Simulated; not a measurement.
# Ti3O2: a trial structure relaxed

Where does Ti3O2 go from the start given, anti-A-type sesquioxide type (P-3m1, No. 164)?

Program: an electronic-structure code. Level of theory: DFT PBE, scalar-relativistic, plane waves, PAW. These are calculated values, not measurements.

### 1 The starting structure

Symmetry: P-3m1, No. 164, trigonal system. Conventional cell: a = 3.449 Å, b = 3.449 Å, c = 5.366 Å, α = 90.00°, β = 90.00°, γ = 120.00°. Ti (site symmetry -3m) has 6 O at 2.39 Å as nearest neighbours. Ti (site symmetry 3m) has 4 O at 2.08 to 2.15 Å as nearest neighbours. Around O (site symmetry 3m) lie 7 Ti at 2.08 to 2.39 Å.

Structure file:

```
CELL_PARAMETERS angstrom
3.44882 0.00000 0.00000
-1.72441 2.98677 0.00000
0.00000 0.00000 5.36580
ATOMIC_POSITIONS crystal
Ti 0.00000 0.00000 0.00000
Ti 0.33333 0.66667 0.64500
Ti 0.66667 0.33333 0.35500
O 0.33333 0.66667 0.24500
O 0.66667 0.33333 0.75500
```

### 2 Quick check of gap, pressure and forces

The input, input.yaml:

```yaml
crystal:
  lattice:
    - [3.4488197292, 0.0, 0.0]
    - [-1.7244098646, 2.9867654985, 0.0]
    - [0.0, 0.0, 5.3658032842]
  atoms:
    - { symbol: Ti, position: [0.0, 0.0, 0.0], spin: 1.0 }
    - { symbol: Ti, position: [0.3333333333, 0.6666666667, 0.645], spin: 1.0 }
    - { symbol: Ti, position: [0.6666666667, 0.3333333333, 0.355], spin: 1.0 }
    - { symbol: O, position: [0.3333333333, 0.6666666667, 0.245] }
    - { symbol: O, position: [0.6666666667, 0.3333333333, 0.755] }
basis:
  ecutwfc: 420
kpoints:
  mp_grid: { grid: [6, 6, 4] }
hamiltonian:
  xc: pbe
scf:
  occupations: { method: gaussian, width: 0.1 }
  lower_state_search: "off"
output:
  forces: true
  stress: true
  eigenvalues: true
  populations: true
magnetization:
  spin_polarized: true
```

Started as:

```bash
$ dft run input.yaml --threads 1 --pin off --max-ram 2560MiB --backend cpu --events-out ev --progress --plain --runs-dir out
```

The program printed, cut to the lines that bear on the results:

```text
[...]
SCF converged after 18 iterations
Magnetization: -0.0000 μB (24.0000 up, 24.0000 down)
Absolute magnetization: 0.0000 μB (∫|ρ↑−ρ↓|, with the PAW one-centre terms)
Spin contamination: 0.0000 ħ² per cell (⟨S²⟩ above its minimum at these occupations)
Per-site moments (μB) at R_I (Å): [(6.79530861424679e-6, 0.984226757413753), (-6.042178013813752e-6, 0.856686844967202), (-6.042178013805833e-6, 0.8566868449672018), (8.094843522374657e-7, 0.8566868449672018), (8.094843522741461e-7, 0.856686844967202)]
Free energy (F): -8635.783091 eV
[...]
E sigma→0 (E₀):  -8635.771664 eV
Entropy (-TS):   -0.022855 eV (-4.571 meV/atom)
Fermi energy:    16.394831 eV
[...]
--- Forces (eV/Å), atoms counted from 1 ---
  atom   1  Ti    -0.00000000     0.00000000     0.00000000
  atom   2  Ti     0.00000000    -0.00000000     1.01057498
  atom   3  Ti    -0.00000000     0.00000000    -1.01057498
  atom   4  O     -0.00000000    -0.00000000    -0.52149722
  atom   5  O      0.00000000     0.00000000     0.52149722
[...]
--- Stress (GPa, compression-positive) ---
        0.605222       0.000000      -0.000000
        0.000000       0.605222      -0.000000
       -0.000000       0.000000      17.680888
  P = ⅓ Tr σ = 6.2971 GPa (62.971 kbar)
--- Band table (eV; the first three rows and the last of 48) ---
[...]
--- Löwdin populations: 5 sites ---
  site symbol       q [e]    m [muB]
     0     Ti     11.4274     0.0000
     1     Ti     11.4894    -0.0000
     2     Ti     11.4894    -0.0000
     3      O      6.6492     0.0000
     4      O      6.6492     0.0000
  spilling = 0.006155 (of n_electrons = 48.000000)
```

It took 11 s on 1 thread of Intel Xeon Platinum 8488C (Sapphire Rapids), shared host; peak memory 0.4 GiB.

By site:

| atom | Löwdin electrons |
| --- | --- |
| Ti1 | 11.43 |
| Ti2 | 11.49 |
| Ti3 | 11.49 |
| O4 | 6.65 |
| O5 | 6.65 |

The Löwdin counts miss 0.30 of the 48 electrons, which the atomic orbitals do not span, so they are no charges.

The probe gives pressure 6.3 GPa, largest force 1.01 eV/Å, gap on this mesh none (metal). Stress or forces are large, so a loose relaxation on a coarse mesh comes first.

### 3 A loose first relaxation

The input, input.yaml:

```yaml
crystal:
  lattice:
    - [3.4488197292, 0.0, 0.0]
    - [-1.7244098646, 2.9867654985, 0.0]
    - [0.0, 0.0, 5.3658032842]
  atoms:
    - { symbol: Ti, position: [0.0, 0.0, 0.0] }
    - { symbol: Ti, position: [0.3333333333, 0.6666666667, 0.645] }
    - { symbol: Ti, position: [0.6666666667, 0.3333333333, 0.355] }
    - { symbol: O, position: [0.3333333333, 0.6666666667, 0.245] }
    - { symbol: O, position: [0.6666666667, 0.3333333333, 0.755] }
basis:
  ecutwfc: 420
kpoints:
  mp_grid: { grid: [6, 6, 4] }
hamiltonian:
  xc: pbe
scf:
  occupations: { method: gaussian, width: 0.1 }
  lower_state_search: "off"
output:
  forces: true
  stress: true
  eigenvalues: true
relax:
  adjacent_minimum: "off"
  f_tol: 0.04
  max_steps: 70
  cell: { stress_tol: 0.4 }
```

Started as:

```bash
$ dft run input.yaml --threads 1 --pin off --max-ram 2560MiB --backend cpu --events-out ev --progress --plain --runs-dir out
```

The program printed:

```text
Warning: RAYON_NUM_THREADS=1 ignored (pool sized by the plan → 1); use --threads N
Engine: dft, x86_64-unknown-linux-gnu
Pseudopotentials: kind: paw
Pseudopotential: Ti, paw, valence charge 12, recommended cutoff 420 eV (normal), Ti.paw
Pseudopotential: O, paw, valence charge 6, recommended cutoff 420 eV (normal), O.paw
Functional definition: PBE
  parameter kappa = 0.804
  parameter beta = 0.06672455060314922
  exchange = pbe_x(kappa = kappa, mu = beta*pi^2/3)
  correlation = pbe_c(beta = beta)
Crystal: 5 atoms, lattice volume = 55.272 Å³
Basis set: ecut = 420 eV, 1085 PW (Γ), exchange–correlation on 48×48×72 points (8 copies of the dense FFT grid, shifted against one another)
Bands: 29, of which v1, the nominal top of the filled ones, is band 24 counted from 1 (23 counted from 0)
Symmetry: 12 space group operations
Space group: P-3m1 (ITA 164), of the structure as read, at distance tolerance 3.8e-5 Å
k-points: 24 of 144
Non-local potential: Ti, projectors of the file, l = 0: 3, l = 1: 2, l = 2: 3, l = 3: 1
Non-local potential: O, projectors of the file, l = 0: 2, l = 1: 2, l = 2: 1
PAW form: soft (Blöchl's): semilocal exchange-correlation on the pseudo side does not see the compensation charge
PAW one-centre angular grid: Ti, 590 points (default); XC on 64 Gauss nodes
PAW one-centre angular grid: O, 110 points (default); XC on 64 Gauss nodes
Initial density: superposition of atomic densities (neutral atoms: chi_scale 0, normalization atom), corrected by the library's trained network
Initial wavefunctions: pseudopotential atomic-orbital guess
Functional: x = pbe(κ = 0.804, μ = 0.2195149727645171), c = pbe(β = 0.06672455060314922)
SCF iter   1: F=—  HF=-8635.807129 eV  |F-HF|=—  |Δ(HF+E_count)|=         —  Δρ=1.69e-2  dr2=3.14e-1  ethr=1.77e-3  ⟨swp⟩=4.1  Hψ=2794  notcnv=0
preconditioner: auto → Kerker (q_TF=auto, 2.665 Å⁻¹)  [metal: Δε(μ)=0.015 eV  Ē_g=8.688 eV  σ=0.100 eV  W_gap=0.08  n_scr=22 (ndim 8)  ℏωp=24.5 eV  f_vac=0.000  D(μ)=4.85/eV (n_scr^D=54)]
SCF iter   2: F=—  HF=-8635.787552 eV  |F-HF|=—  |Δ(HF+E_count)|=   1.96e-2  Δρ=7.39e-3  dr2=6.40e-2  ethr=6.53e-4  ⟨swp⟩=1.6  Hψ=909  notcnv=0  defer=2
SCF iter   3: F=—  HF=-8635.783155 eV  |F-HF|=—  |Δ(HF+E_count)|=   4.40e-3  Δρ=1.56e-3  dr2=1.43e-3  ethr=1.33e-4  ⟨swp⟩=2.0  Hψ=745  notcnv=0  defer=2
SCF iter   4: F=—  HF=-8635.783030 eV  |F-HF|=—  |Δ(HF+E_count)|=   1.25e-4  Δρ=3.61e-4  dr2=1.15e-4  ethr=2.97e-6  ⟨swp⟩=2.2  Hψ=984  notcnv=0  defer=2
SCF iter   5: F=—  HF=-8635.783018 eV  |F-HF|=—  |Δ(HF+E_count)|=   1.21e-5  Δρ=1.46e-4  dr2=1.40e-5  ethr=2.41e-7  ⟨swp⟩=2.0  Hψ=920  notcnv=0  defer=2
SCF iter   6: F=—  HF=-8635.783091 eV  |F-HF|=—  |Δ(HF+E_count)|=   7.33e-5  Δρ=3.99e-5  dr2=1.13e-6  ethr=2.92e-8  ⟨swp⟩=2.0  Hψ=1038  notcnv=0  defer=4
SCF iter   7: F=-8635.783091 eV  HF=-8635.783091 eV  |F-HF|=3.63e-8  |Δ(HF+E_count)|=   1.16e-7  Δρ=9.97e-6  dr2=6.73e-8  ethr=2.08e-10  ⟨swp⟩=7.9  Hψ=2782  notcnv=0
SCF 1 converged in 7 iterations: F = -8635.783091 eV  dr2 = 6.73e-8
relax step   1: F+E_penalty+E_count = -8635.78309088 eV  Δ(F+E_penalty+E_count) = +0.000e0 eV  max|allowed force component| = 1.011e0 eV/Å  Δτ_max = 0.0000 Å  P = +6.297 GPa  Ω = 55.272 Å³  (7 SCF iters, dr2 threshold 1.00e-7 eV, accepted)
[... from here on, the SCF cycles and remarks between the steps are left out ...]
relax step   2: F+E_penalty+E_count = -8635.95882482 eV  Δ(F+E_penalty+E_count) = -1.757e-1 eV  max|allowed force component| = 9.943e-1 eV/Å  Δτ_max = 0.0160 Å  P = +1.562 GPa  Ω = 56.953 Å³  energy of the carried Pulay correction = -4.712e-3 eV  (7 SCF iters, dr2 threshold 5.00e-7 eV, accepted)
relax step   3: F+E_penalty+E_count = -8636.12279193 eV  Δ(F+E_penalty+E_count) = -1.640e-1 eV  max|allowed force component| = 7.597e-1 eV/Å  Δτ_max = 0.0361 Å  P = +2.501 GPa  Ω = 57.299 Å³  energy of the carried Pulay correction = -5.664e-3 eV  (7 SCF iters, dr2 threshold 5.00e-7 eV, accepted)
relax step   4: F+E_penalty+E_count = -8636.25872748 eV  Δ(F+E_penalty+E_count) = -1.359e-1 eV  max|allowed force component| = 4.344e-1 eV/Å  Δτ_max = 0.0842 Å  P = +0.380 GPa  Ω = 58.655 Å³  energy of the carried Pulay correction = -9.343e-3 eV  (8 SCF iters, dr2 threshold 5.00e-7 eV, accepted)
relax step   5: F+E_penalty+E_count = -8636.41618312 eV  Δ(F+E_penalty+E_count) = -1.575e-1 eV  max|allowed force component| = 1.373e0 eV/Å  Δτ_max = 0.1106 Å  P = +3.131 GPa  Ω = 58.780 Å³  energy of the carried Pulay correction = -9.677e-3 eV  (8 SCF iters, dr2 threshold 5.00e-7 eV, accepted)
relax step   6: F+E_penalty+E_count = -8636.68826862 eV  Δ(F+E_penalty+E_count) = -2.721e-1 eV  max|allowed force component| = 2.926e0 eV/Å  Δτ_max = 0.1947 Å  P = +3.811 GPa  Ω = 58.823 Å³  energy of the carried Pulay correction = -9.792e-3 eV  (8 SCF iters, dr2 threshold 5.00e-7 eV, accepted)
relax step   7: F+E_penalty+E_count = -8637.13472807 eV  Δ(F+E_penalty+E_count) = -4.465e-1 eV  max|allowed force component| = 2.412e0 eV/Å  Δτ_max = 0.1946 Å  P = +1.944 GPa  Ω = 58.319 Å³  energy of the carried Pulay correction = -8.440e-3 eV  (10 SCF iters, dr2 threshold 5.00e-7 eV, accepted)
relax step   8: F+E_penalty+E_count = -8637.71800762 eV  Δ(F+E_penalty+E_count) = -5.833e-1 eV  max|allowed force component| = 3.202e-1 eV/Å  Δτ_max = 0.1901 Å  P = -7.635 GPa  Ω = 58.181 Å³  energy of the carried Pulay correction = -8.066e-3 eV  (10 SCF iters, dr2 threshold 5.00e-7 eV, accepted)
relax step   9: F+E_penalty+E_count = -8637.84254978 eV  Δ(F+E_penalty+E_count) = -1.245e-1 eV  max|allowed force component| = 5.229e-1 eV/Å  Δτ_max = 0.0148 Å  P = -5.743 GPa  Ω = 56.384 Å³  energy of the carried Pulay correction = -3.133e-3 eV  (8 SCF iters, dr2 threshold 5.00e-7 eV, accepted)
relax step  10: F+E_penalty+E_count = -8637.88595322 eV  Δ(F+E_penalty+E_count) = -4.340e-2 eV  max|allowed force component| = 1.681e-1 eV/Å  Δτ_max = 0.0493 Å  P = +5.606 GPa  Ω = 54.021 Å³  energy of the carried Pulay correction = +3.601e-3 eV  (8 SCF iters, dr2 threshold 5.00e-7 eV, accepted)
relax step  11: F+E_penalty+E_count = -8637.90457768 eV  Δ(F+E_penalty+E_count) = -1.862e-2 eV  max|allowed force component| = 1.165e-1 eV/Å  Δτ_max = 0.0189 Å  P = -0.381 GPa  Ω = 55.431 Å³  energy of the carried Pulay correction = -4.514e-4 eV  (7 SCF iters, dr2 threshold 5.00e-7 eV, accepted)
relax step  12: F+E_penalty+E_count = -8637.90660308 eV  Δ(F+E_penalty+E_count) = -2.025e-3 eV  max|allowed force component| = 5.684e-3 eV/Å  Δτ_max = 0.0077 Å  P = -0.028 GPa  Ω = 55.248 Å³  energy of the carried Pulay correction = +6.873e-5 eV  (6 SCF iters, dr2 threshold 5.00e-7 eV, accepted)
relax step  13: F+E_penalty+E_count = -8638.27733324 eV  Δ(F+E_penalty+E_count) = -3.707e-1 eV  max|allowed force component| = 2.610e-2 eV/Å  Δτ_max = 0.0000 Å  P = +6.873 GPa  Ω = 55.248 Å³  stress off target by 1.85e1 GPa  SCF on the basis re-selected at this cell (its energy is not comparable with the rows above)  (7 SCF iters)
relax step  14: F+E_penalty+E_count = -8638.44508848 eV  Δ(F+E_penalty+E_count) = -1.678e-1 eV  max|allowed force component| = 3.117e-1 eV/Å  Δτ_max = 0.0227 Å  P = +3.397 GPa  Ω = 56.132 Å³  energy of the carried Pulay correction = -2.572e-3 eV  (8 SCF iters, dr2 threshold 5.00e-7 eV, accepted)
relax step  15: F+E_penalty+E_count = -8638.51585907 eV  Δ(F+E_penalty+E_count) = -7.077e-2 eV  max|allowed force component| = 2.024e-1 eV/Å  Δτ_max = 0.0148 Å  P = +0.230 GPa  Ω = 56.854 Å³  energy of the carried Pulay correction = -4.673e-3 eV  (7 SCF iters, dr2 threshold 5.00e-7 eV, accepted)
relax step  16: F+E_penalty+E_count = -8638.52201432 eV  Δ(F+E_penalty+E_count) = -6.155e-3 eV  max|allowed force component| = 4.034e-2 eV/Å  Δτ_max = 0.0182 Å  P = -0.010 GPa  Ω = 56.789 Å³  energy of the carried Pulay correction = -4.527e-3 eV  (7 SCF iters, dr2 threshold 5.00e-7 eV, accepted)
relax step  17: F+E_penalty+E_count = -8638.52257485 eV  Δ(F+E_penalty+E_count) = -5.605e-4 eV  max|allowed force component| = 1.047e-2 eV/Å  Δτ_max = 0.0045 Å  P = -0.072 GPa  Ω = 56.774 Å³  energy of the carried Pulay correction = -4.498e-3 eV  (6 SCF iters, dr2 threshold 1.02e-7 eV, accepted)
relax step  18: F+E_penalty+E_count = -8638.54329593 eV  Δ(F+E_penalty+E_count) = -2.072e-2 eV  max|allowed force component| = 1.112e-2 eV/Å  Δτ_max = 0.0000 Å  P = +0.456 GPa  Ω = 56.774 Å³  stress off target by 1.46e0 GPa  SCF on the basis re-selected at this cell (its energy is not comparable with the rows above)  (6 SCF iters)
relax step  19: F+E_penalty+E_count = -8638.54828989 eV  Δ(F+E_penalty+E_count) = -4.994e-3 eV  max|allowed force component| = 3.585e-2 eV/Å  Δτ_max = 0.0105 Å  P = +0.061 GPa  Ω = 56.793 Å³  energy of the carried Pulay correction = -6.856e-5 eV  (6 SCF iters, dr2 threshold 5.00e-7 eV, accepted)
relax step  20: F+E_penalty+E_count = -8638.56442811 eV  Δ(F+E_penalty+E_count) = -1.614e-2 eV  max|allowed force component| = 2.714e-1 eV/Å  Δτ_max = 0.0487 Å  P = +0.019 GPa  Ω = 56.274 Å³  energy of the carried Pulay correction = +1.244e-3 eV  (8 SCF iters, dr2 threshold 5.00e-7 eV, accepted)
relax step  21: F+E_penalty+E_count = -8638.56092682 eV  Δ(F+E_penalty+E_count) = +3.501e-3 eV  max|allowed force component| = 1.699e-1 eV/Å  Δτ_max = 0.0341 Å  P = +0.450 GPa  Ω = 56.502 Å³  energy of the carried Pulay correction = +6.852e-4 eV  (7 SCF iters, dr2 threshold 5.00e-7 eV, rejected (line search))
relax step  22: F+E_penalty+E_count = -8638.56947947 eV  Δ(F+E_penalty+E_count) = -5.051e-3 eV  max|allowed force component| = 7.387e-2 eV/Å  Δτ_max = 0.0111 Å  P = -0.245 GPa  Ω = 56.449 Å³  energy of the carried Pulay correction = +7.989e-4 eV  (9 SCF iters, accepted)
relax step  23: F+E_penalty+E_count = -8638.57009277 eV  Δ(F+E_penalty+E_count) = -6.133e-4 eV  max|allowed force component| = 5.995e-3 eV/Å  Δτ_max = 0.0033 Å  P = +0.152 GPa  Ω = 56.354 Å³  energy of the carried Pulay correction = +1.046e-3 eV  (6 SCF iters, dr2 threshold 3.41e-7 eV, accepted)
relax step  24: F+E_penalty+E_count = -8638.57206881 eV  Δ(F+E_penalty+E_count) = -1.976e-3 eV  max|allowed force component| = 6.155e-3 eV/Å  Δτ_max = 0.0000 Å  P = +0.238 GPa  Ω = 56.354 Å³  stress off target by 4.58e-1 GPa  SCF on the basis re-selected at this cell (its energy is not comparable with the rows above)  (6 SCF iters)
relax step  25: F+E_penalty+E_count = -8638.57211112 eV  Δ(F+E_penalty+E_count) = -4.231e-5 eV  max|allowed force component| = 6.774e-3 eV/Å  Δτ_max = 0.0011 Å  P = +0.042 GPa  Ω = 56.392 Å³  energy of the carried Pulay correction = -1.134e-4 eV  (6 SCF iters, dr2 threshold 5.00e-7 eV, accepted)
relax step  26: F+E_penalty+E_count = -8638.57223268 eV  Δ(F+E_penalty+E_count) = -1.216e-4 eV  max|allowed force component| = 6.684e-3 eV/Å  Δτ_max = 0.0000 Å  P = +0.045 GPa  Ω = 56.392 Å³  stress off target by 5.51e-2 GPa  SCF on the basis re-selected at this cell (its energy is not comparable with the rows above)  (6 SCF iters)
basis re-selected at this cell: Δ(F+E_penalty+E_count) = -1.216e-4 eV, ΔP = +0.003 GPa vs the last step (what re-selecting the basis moved, of the pressure what is left beyond the Pulay correction that the steps carried, after the strain that the cell walked since its last selection, with what the two solves' SCF thresholds leave and, on support functions, any second-order correction that the steps lacked; it is no measure of the basis error at this ecutwfc). This SCF's stress stands 5.51e-2 GPa from its target on what of the cell is left free (relax.cell.stress_tol is 4.00e-1 GPa) and its largest allowed force component is 6.68e-3 eV/Å (relax.f_tol is 4.00e-2 eV/Å): within both
SCF converged after 6 iterations
Free energy (F): -8638.572233 eV
Harris-Foulkes:  -8638.572233 eV  (|F-HF|=1.82e-12)
Internal energy: -8638.562948 eV  (E = F + TS)
E sigma→0 (E₀):  -8638.567590 eV
Entropy (-TS):   -0.009285 eV (-1.857 meV/atom)
Fermi energy:    15.890160 eV
--- Per-component energies (eV) ---
  E_band       = -364.344943
  E_kinetic    = 1175.536076
  E_local      = -2750.507854  (includes V_loc(G=0)·N_el)
  E_nonlocal   = 121.488365
  E_hartree    = 1116.508383
  E_xc         = -442.942702
  E_vxc        = -558.424620  (∫ρ·V_xc dr)
  E_paw        = -3460.129716  (= ΣΔE_a)
  E_vpaw       = -585.458925  (= ΣTr[D̂ρ^β])
  E_aug_tail   = 0.005225  (compensation charges beyond the density's cutoff)
  E_ewald      = -4398.520725
  E_smearing   = -0.009285  (= −TS)
  E_closure    = 0.000000  (closes the sum)
  Σ components = -8638.572233   (vs F -8638.572233, Δ=0.00e0)
--- Forces (eV/Å), atoms counted from 1 ---
  atom   1  Ti     0.00000000    -0.00000000     0.00000000
  atom   2  Ti    -0.00000000    -0.00000000     0.00316435
  atom   3  Ti     0.00000000     0.00000000    -0.00316435
  atom   4  O      0.00000000     0.00000000     0.00668403
  atom   5  O     -0.00000000    -0.00000000    -0.00668403
  max |Σ_I F_I| component: 4.63e-18 eV/Å
--- Stress (GPa, compression-positive) ---
        0.055103       0.000000       0.000000
        0.000000       0.055103      -0.000000
       -0.000000      -0.000000       0.024277
  P = ⅓ Tr σ = 0.0448 GPa (0.448 kbar)
--- Band table (eV; the first three rows and the last of 24) ---
  k-point 0: bands = ["-42.0854", "-41.1917", "-41.1178", "-18.5420", "-18.1011", "-18.1011", "-17.6899", "-17.2866", "-17.1738", "-17.1738", "-17.1208", "-17.1208", "-5.6483", "-4.9566", "7.1433", "9.1098", "9.6386", "9.6386", "10.5797", "10.5797", "12.4061", "14.8027", "15.2745", "15.7817", "15.7817", "16.6227", "16.8569", "16.8569", "16.8890"]
[... 3 lines left out ...]
--- Relaxed structure (22 steps of the walk, 21 accepted, 4 SCFs on fresh bases) ---
  F+E_penalty+E_count = -8638.57223268 eV   max|allowed force component| = 6.684e-3 eV/Å   (the final SCF, on the basis selected at the relaxed cell)
  cell:  # Å, volume = 56.3916 Å³
    - [2.9083060761245116, 2.691133611373674e-32, 1.2291309162043835e-16]
    - [-1.4541530380622558, 2.5186669439044667, -6.145654581021918e-17]
    - [1.9123280498275066e-16, 4.069406139041329e-33, 7.698459219865411]
  atoms:
    - { symbol: Ti, position: [-1.563672057553948e-34, 1.219115227793784e-34, -1.006247626497327e-18] }
    - { symbol: Ti, position: [0.33333333333333337, 0.6666666666666667, 0.6495345755846963] }
    - { symbol: Ti, position: [0.6666666666666666, 0.33333333333333337, 0.3504654244153038] }
    - { symbol: O, position: [0.33333333333333337, 0.6666666666666667, 0.17156399642428016] }
    - { symbol: O, position: [0.6666666666666667, 0.33333333333333337, 0.8284360035757202] }
```

Wall time 91 s (1 thread of Intel Xeon Platinum 8488C (Sapphire Rapids), shared host); peak memory 0.39 GiB.

The steps of the relaxation:

| step | E - E(step 1) (eV/cell) | largest force component (eV/Å) | pressure (GPa) | volume (Å³) |
| --- | --- | --- | --- | --- |
| 1 | 0.0000 | 1.0108 | 6.30 | 55.27 |
| 2 | -0.1757 | 0.9943 | 1.56 | 56.95 |
| 3 | -0.3397 | 0.7597 | 2.50 | 57.30 |
| 4 | -0.4756 | 0.4344 | 0.38 | 58.66 |
| 5 | -0.6331 | 1.3728 | 3.13 | 58.78 |
| 6 | -0.9052 | 2.9260 | 3.81 | 58.82 |
| 7 | -1.3516 | 2.4125 | 1.94 | 58.32 |
| 8 | -1.9349 | 0.3202 | -7.64 | 58.18 |
| 9 | -2.0595 | 0.5229 | -5.74 | 56.38 |
| 10 | -2.1029 | 0.1681 | 5.61 | 54.02 |
| 11 | -2.1215 | 0.1165 | -0.38 | 55.43 |
| 12 | -2.1235 | 0.0057 | -0.03 | 55.25 |
| 13 | -2.4942 | 0.0261 | 6.87 | 55.25 |
| 14 | -2.6620 | 0.3117 | 3.40 | 56.13 |
| 15 | -2.7328 | 0.2024 | 0.23 | 56.85 |
| 16 | -2.7389 | 0.0403 | -0.01 | 56.79 |
| 17 | -2.7395 | 0.0105 | -0.07 | 56.77 |
| 18 | -2.7602 | 0.0111 | 0.46 | 56.77 |
| 19 | -2.7652 | 0.0358 | 0.06 | 56.79 |
| 20 | -2.7813 | 0.2714 | 0.02 | 56.27 |
| 21 | -2.7778 | 0.1699 | 0.45 | 56.50 |
| 22 | -2.7864 | 0.0739 | -0.25 | 56.45 |
| 23 | -2.7870 | 0.0060 | 0.15 | 56.35 |
| 24 | -2.7890 | 0.0062 | 0.24 | 56.35 |
| 25 | -2.7890 | 0.0068 | 0.04 | 56.39 |
| 26 | -2.7891 | 0.0067 | 0.04 | 56.39 |

Step 1 is the start. Steps 13, 18, 24, 26 each repeat the geometry before them on a plane-wave basis chosen anew, so the energy can jump there without any move. Step 21 was tried and not accepted.

|  | before | after | change |
| --- | --- | --- | --- |
| a (Å) | 3.449 | 2.908 | -15.7 % |
| b (Å) | 3.449 | 2.908 | -15.7 % |
| c (Å) | 5.366 | 7.698 | +43.5 % |
| volume (Å³/atom) | 11.05 | 11.28 | +2.0 % |
| shortest distance (Å) | 2.077 | 2.136 | +2.9 % |
| space group (0.01 Å) | P-3m1 | P-3m1 | same |

Forces and stress were held to the start's 12 operations: a distortion of lower symmetry was not tested.

(Continued in part 2 of 2.)
